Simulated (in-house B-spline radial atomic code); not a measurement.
# Ts⁷⁰⁺: ionisation energy by several methods

How far do functionals differ on the ionisation energy of Ts⁷⁰⁺? Each run solves Ts⁷⁰⁺ and then the next ion ([Kr] 4d10).

Method: scalar-relativistic (X2C), several functionals, spin-polarised, exact exchange averaged over the configuration; spherical all-electron atom at the radial basis limit. Code: in-house B-spline radial atomic code version 1.

## Step 1: The system

* element: tennessine (Z = 117)
* charge: +70
* electrons: 47
* configuration: [Kr] 4d10 4f1
* nucleus: Fermi, rms radius 6.129 fm

Outer shells as boxes (Hund's rule):

[Kr] 4d10 4f1
```
[Kr] core
4d [↑↓][↑↓][↑↓][↑↓][↑↓]
4f [↑ ][  ][  ][  ][  ][  ][  ]
```

Where spins are not typed, each open shell is filled with up spins first.

The configuration is taken from the isoelectronic series, and need not be the lowest at this charge.

## Step 2: HSE06, a range-separated hybrid

Settings of the run:

```ini
Z = 117
electrons = 47.0
configuration = [Kr] 4d10 4f1
hamiltonian = x2c
method = hse06
spin_polarised = True
nucleus = fermi
rms_radius = 6.128898200322215
mass_number = 294
atomic_mass = 294.21084
speed_of_light = 137.035999084
exact_exchange = averaged over the configuration
```

Command:

```sh
> python run_scf.py task.json out
```

One command runs all members of the session, one after another, from task.json.

Results of the run (chosen fields of its result record, rounded):

```text
{
  "status": "converged",
  "scf [iteration, energy, orbital gradient]": [
    [1, -48732.4871404, 17.4],
    [2, -48917.6902449, 1.83],
    [3, -48922.043604, 0.765],
    [4, -48922.7987742, 0.319],
    [5, -48922.9510829, 0.0524],
    [6, -48922.9557553, 0.000377],
    [7, -48922.9557555, 7.58e-06],
    [8, -48922.9557555, 1.58e-07]
  ],
  "energy [hartree]": {"total": -48922.9557555, "kinetic": 75633.8910769, "nuclear": -132727.922192, "coulomb": 8778.5423119, "exact_exchange": -147.377531721, "xc": -460.089420504},
  "orbitals [hartree, bohr; first row names the columns]": [
    ["name", "occ", "eps", "<r>", "<r^2>", "<1/r>", "r_max"],
    ["1s up", 1.0, -8095.538, 0.0078892, 9.6927e-05, 270.91, 0.0034648],
    ["1s down", 1.0, -8095.5382, 0.0078892, 9.6927e-05, 270.91, 0.0034648],
    ["2s up", 1.0, -1808.263, 0.036394, 0.0016499, 69.009, 0.030963],
    ["2s down", 1.0, -1808.2597, 0.036393, 0.0016498, 69.009, 0.030963],
    ["2p up", 3.0, -1378.8647, 0.037817, 0.001785, 35.274, 0.028555],
    ["2p down", 3.0, -1378.8599, 0.037816, 0.001785, 35.274, 0.028555],
    ["3s up", 1.0, -600.54869, 0.097638, 0.011095, 22.724, 0.091425],
    ["3s down", 1.0, -600.44681, 0.097622, 0.011092, 22.729, 0.091416],
    ["3p up", 3.0, -485.37906, 0.1072, 0.013474, 14.025, 0.099967],
    ["3p down", 3.0, -485.24848, 0.10717, 0.013468, 14.028, 0.099951],
    ["3d up", 5.0, -413.31372, 0.10099, 0.011879, 11.831, 0.084006],
    ["3d down", 5.0, -413.19075, 0.10096, 0.011871, 11.835, 0.083986],
    ["4s up", 1.0, -269.6032, 0.20175, 0.046176, 9.7733, 0.1986],
    ["4s down", 1.0, -269.43885, 0.2018, 0.046193, 9.7685, 0.19861],
    ["4p up", 3.0, -229.07231, 0.22284, 0.056583, 6.8037, 0.22044],
    ["4p down", 3.0, -228.92952, 0.22291, 0.056612, 6.8001, 0.22047],
    ["4d up", 5.0, -200.882, 0.22675, 0.059025, 5.9206, 0.22167],
    ["4d down", 5.0, -200.72736, 0.22685, 0.05907, 5.9167, 0.2217],
    ["4f up", 1.0, -181.36203, 0.20735, 0.0485, 5.5249, 0.1801]
  ],
  "sum_r [bohr^k]": {"-1": 1264.479, "1": 6.379692, "2": 1.306903},
  "ionisation_energy [hartree]": 182.867114
}
```

It took 0.72 s on 1 thread, shared host.

The run also solves the next ion with the same method; the record keeps the difference, ionisation_energy.

## Step 3: LC-ωPBE, a range-separated hybrid

The settings differ from step 2 so:

```diff
@@ -4,3 +4,3 @@
 hamiltonian = x2c
-method = hse06
+method = lc_wpbe
 spin_polarised = True
```

Main fields:

```text
{
  "status": "converged",
  "iterations": 8,
  "energy [hartree]": {"total": -48926.4636154, "kinetic": 75662.3302373, "nuclear": -132756.404387, "coulomb": 8778.94206521, "exact_exchange": -10.3695099907, "xc": -600.962020722},
  "orbitals [hartree, bohr; first row names the columns]": [
    ["name", "occ", "eps", "<r>"],
    ["1s up", 1.0, -8082.8482, 0.0078904],
    ["1s down", 1.0, -8082.8484, 0.0078904],
    ["2s up", 1.0, -1803.701, 0.036398],
    ["2s down", 1.0, -1803.6987, 0.036397],
    ["2p up", 3.0, -1375.3637, 0.037818],
    ["2p down", 3.0, -1375.3604, 0.037817],
    ["3s up", 1.0, -598.48946, 0.097656],
    ["3s down", 1.0, -598.40237, 0.097642],
    ["3p up", 3.0, -483.811, 0.10723],
    ["3p down", 3.0, -483.70223, 0.10721],
    ["3d up", 5.0, -412.18119, 0.10102],
    ["3d down", 5.0, -412.09256, 0.101],
    ["4s up", 1.0, -268.78194, 0.20163],
    ["4s down", 1.0, -268.63737, 0.20168],
    ["4p up", 3.0, -228.45396, 0.22286],
    ["4p down", 3.0, -228.33308, 0.22292],
    ["4d up", 5.0, -200.57463, 0.2267],
    ["4d down", 5.0, -200.45511, 0.22678],
    ["4f up", 1.0, -181.08437, 0.20733]
  ],
  "sum_r [bohr^k]": {"-1": 1264.829, "1": 6.379674, "2": 1.306915},
  "ionisation_energy [hartree]": 182.874158
}
```

Run time: 0.51 s. Hardware: 1 thread, shared host.

## Step 4: B97-1, a global hybrid

The settings differ from step 3 so:

```diff
@@ -4,3 +4,3 @@
 hamiltonian = x2c
-method = lc_wpbe
+method = b97_1
 spin_polarised = True
```

Main fields:

```text
{
  "status": "converged",
  "iterations": 8,
  "energy [hartree]": {"total": -48923.6714388, "kinetic": 75639.6677944, "nuclear": -132733.884927, "coulomb": 8778.80220526, "exact_exchange": -124.393686021, "xc": -483.862825612},
  "orbitals [hartree, bohr; first row names the columns]": [
    ["name", "occ", "eps", "<r>"],
    ["1s up", 1.0, -8092.4384, 0.00789],
    ["1s down", 1.0, -8092.4387, 0.00789],
    ["2s up", 1.0, -1807.4797, 0.036397],
    ["2s down", 1.0, -1807.4757, 0.036397],
    ["2p up", 3.0, -1378.3047, 0.03782],
    ["2p down", 3.0, -1378.2993, 0.037819],
    ["3s up", 1.0, -600.17721, 0.097655],
    ["3s down", 1.0, -600.07852, 0.097639],
    ["3p up", 3.0, -485.11404, 0.10722],
    ["3p down", 3.0, -484.98787, 0.1072],
    ["3d up", 5.0, -413.15367, 0.101],
    ["3d down", 5.0, -413.03653, 0.10097],
    ["4s up", 1.0, -269.43976, 0.20171],
    ["4s down", 1.0, -269.28194, 0.20175],
    ["4p up", 3.0, -228.92643, 0.22284],
    ["4p down", 3.0, -228.79004, 0.22291],
    ["4d up", 5.0, -200.8112, 0.2267],
    ["4d down", 5.0, -200.66484, 0.22679],
    ["4f up", 1.0, -181.32294, 0.20728]
  ],
  "sum_r [bohr^k]": {"-1": 1264.567, "1": 6.379334, "2": 1.306718},
  "ionisation_energy [hartree]": 182.898022
}
```

Run time: 0.28 s. Hardware: 1 thread, shared host.

## Step 5: All methods side by side

| method | rung | total energy (hartree) | ΔSCF (eV) | −ε highest (eV) |
| --- | --- | --- | --- | --- |
| B97-1 | global hybrid | -48923.6714 | 4976.91 | 4934.05 (4f up) |
| HSE06 | range-separated hybrid | -48922.9558 | 4976.07 | 4935.11 (4f up) |
| LC-ωPBE | range-separated hybrid | -48926.4636 | 4976.26 | 4927.56 (4f up) |

What this shows: For the ionisation energy the methods span 0.84 eV, from HSE06 (4976.07 eV) to B97-1 (4976.91 eV), which is 0.017 % of the mean. No tabulated value is at hand. Relativistic terms that a run leaves out are large in so heavy an atom.

What each method cost (CPU seconds, one thread, shared host; runs marked * also made radial tables):

| method | CPU time |
| --- | --- |
| B97-1 | 0.28 s |
| LC-ωPBE | 0.51 s |
| HSE06 | 0.72 s |
